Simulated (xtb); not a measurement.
**GFN1-xTB run of SiI2F2 (SMILES F[Si](F)(I)I)**

What is the vertical singlet–triplet gap of SiI2F2 at GFN1-xTB? 

The results are computed with xtb 6.7.1.

11 further runs of the same task are left out: 11 set aside as unsound or not needed.

### Step 1. The molecule

SiI2F2 has 5 atoms, charge 0, and is taken as a singlet. As SMILES, `F[Si](F)(I)I`. The coordinates come from a PBE0-D4/def2-TZVP relaxation.

Bond lengths: F1–Si2 1.578 Å, Si2–F3 1.578 Å, Si2–I4 2.400 Å, Si2–I5 2.400 Å. Angles: F1–Si2–F3 106.9°, F1–Si2–I4 109.0°, F1–Si2–I5 109.0°, F3–Si2–I4 109.0°, F3–Si2–I5 109.1°, I4–Si2–I5 113.6°.

### Step 2. Energy and forces at GFN1-xTB

start.xyz reads:

```xyz
5

F      1.308700    -1.066200     0.018900
Si     0.066200    -0.097400     0.103200
F     -0.469400    -0.167200     1.585600
I     -1.643900    -0.886000    -1.384700
I      0.788200     2.143200    -0.364400
```

Run with:

```sh
$ xtb --gfn 1 --grad --parallel 1 -- start.xyz | tee run.log
```

The log of the run:

```text
* xtb version 6.7.1
[...]
          :  # basis functions                  38          :
[...]
          :  # electrons                        32          :
[...]
          :  Hamiltonian                  GFN1-xTB          :
[...]
          :  net charge                          0          :
          :  unpaired electrons                  0          :
[...]
   *** convergence criteria satisfied after 8 iterations ***
[...]
         ::                     SUMMARY                     ::
         :::::::::::::::::::::::::::::::::::::::::::::::::::::
         :: total energy             -20.304925459400 Eh    ::
         :: gradient norm              0.034243959588 Eh/a0 ::
         :: HOMO-LUMO gap              6.181953186959 eV    ::
         ::.................................................::
         :: SCC energy               -20.371980507403 Eh    ::
         :: -> electrostatic           0.026841382989 Eh    ::
         :: repulsion energy           0.069459637819 Eh    ::
         :: dispersion energy         -0.002404589817 Eh    ::
         :: halogen bond corr.         0.000000000000 Eh    ::
         :: add. restraining           0.000000000000 Eh    ::
         :: total charge               0.000000000000 e     ::
         :::::::::::::::::::::::::::::::::::::::::::::::::::::
[...]
        16        2.0000           -0.4189439             -11.4000 (HOMO)
        17                         -0.1917613              -5.2181 (LUMO)
[...]
     #   Z sym  total        # sym  WBO       # sym  WBO       # sym  WBO
 ---------------------------------------------------------------------------
     1   9 F    1.297 --     2 Si   1.222
     2  14 Si   5.099 --     5 I    1.328     4 I    1.328     3 F    1.222
                             1 F    1.222
     3   9 F    1.297 --     2 Si   1.222
     4  53 I    1.447 --     2 Si   1.328
     5  53 I    1.447 --     2 Si   1.328
 ---------------------------------------------------------------------------
[...]
          | TOTAL ENERGY              -20.304925459400 Eh   |
          | GRADIENT NORM               0.034243959588 Eh/α |
          | HOMO-LUMO GAP               6.181953186959 eV   |
           -------------------------------------------------
[...]
```

Standard error:

```text
normal termination of xtb
```

Wall time 0.047 s (1 thread of Intel Xeon Platinum 8259CL at 2.50GHz (Skylake/Cascade Lake), shared host).

### Step 3. The triplet at the same level

geom.xyz reads:

```xyz
5

F      1.30870000    -1.06620000     0.01890000
Si     0.06620000    -0.09740000     0.10320000
F     -0.46940000    -0.16720000     1.58560000
I     -1.64390000    -0.88600000    -1.38470000
I      0.78820000     2.14320000    -0.36440000
```

Run with:

```sh
$ xtb -c 0 --uhf 2 --grad --gfn1 -- geom.xyz | tee run.log
```

The log of the run:

```text
* xtb version 6.7.1
[...]
[WARNING] Please study the warnings concerning your input carefully
-1- prog_main_parseArguments: The use of '--gfn1' is discouraged, please use '--gfn 1' next time
########################################################################
[...]
          :  # basis functions                  38          :
[...]
          :  # electrons                        32          :
[...]
          :  Hamiltonian                  GFN1-xTB          :
[...]
          :  net charge                          0          :
          :  unpaired electrons                  2          :
[...]
   *** convergence criteria satisfied after 11 iterations ***
[...]
         ::                     SUMMARY                     ::
         :::::::::::::::::::::::::::::::::::::::::::::::::::::
         :: total energy             -20.074342401647 Eh    ::
         :: gradient norm              0.123459620438 Eh/a0 ::
         :: HOMO-LUMO gap              1.331670072474 eV    ::
         ::.................................................::
         :: SCC energy               -20.141397449649 Eh    ::
         :: -> electrostatic           0.030483770105 Eh    ::
         :: repulsion energy           0.069459637819 Eh    ::
         :: dispersion energy         -0.002404589817 Eh    ::
         :: halogen bond corr.         0.000000000000 Eh    ::
         :: add. restraining           0.000000000000 Eh    ::
         :: total charge              -0.000000000000 e     ::
         :::::::::::::::::::::::::::::::::::::::::::::::::::::
[...]
        17        1.0000           -0.1985616              -5.4031 (HOMO)
        18                         -0.1496236              -4.0715 (LUMO)
[...]
     #   Z sym  total        # sym  WBO       # sym  WBO       # sym  WBO
 ---------------------------------------------------------------------------
     1   9 F    1.285 --     2 Si   1.216
     2  14 Si   4.838 --     3 F    1.216     1 F    1.216     5 I    1.203
                             4 I    1.203
     3   9 F    1.285 --     2 Si   1.216
     4  53 I    1.834 --     2 Si   1.203     5 I    0.584
     5  53 I    1.834 --     2 Si   1.203     4 I    0.584
 ---------------------------------------------------------------------------
[...]
          | TOTAL ENERGY              -20.074342401647 Eh   |
          | GRADIENT NORM               0.123459620438 Eh/α |
          | HOMO-LUMO GAP               1.331670072474 eV   |
           -------------------------------------------------
[...]
```

Standard error:

```text
normal termination of xtb
```

Run time: 0.059 s. Hardware: 1 thread of Intel Xeon Platinum 8259CL at 2.50GHz (Skylake/Cascade Lake), shared host.

### Step 4. Results

Level: GFN1-xTB.

| quantity | value |
| --- | --- |
| singlet: total energy | -20.30493 Eh |
| singlet: dipole moment | 1.35 D |
| singlet: HOMO energy | -11.40 eV |
| singlet: LUMO energy | -5.22 eV |
| singlet: HOMO–LUMO gap | 6.18 eV |
| singlet: dispersion energy | -6.31 kJ/mol |
| singlet: largest force on an atom | 1.126 eV/Å |
| triplet: total energy | -20.07434 Eh |
| triplet: dipole moment | 0.79 D |
| triplet: HOMO energy (partly filled) | -5.40 eV |
| triplet: LUMO energy | -4.07 eV |
| triplet: dispersion energy | -6.31 kJ/mol |
| triplet: largest force on an atom | 4.082 eV/Å |
| vertical energy of the triplet above the singlet | 6.274 eV |

In words: The method runs without spin polarisation, so open shells lack the exchange term that lowers high spin: such gaps come out too high and can have the wrong sign. The largest force (singlet) is 1.13 eV/Å: the shape isn't a stationary point for this species at this level. At this shape the triplet lies 6.27 eV (605 kJ/mol) above the singlet. Mulliken charges (singlet) run from -0.24 on F1 to +0.51 on Si2.
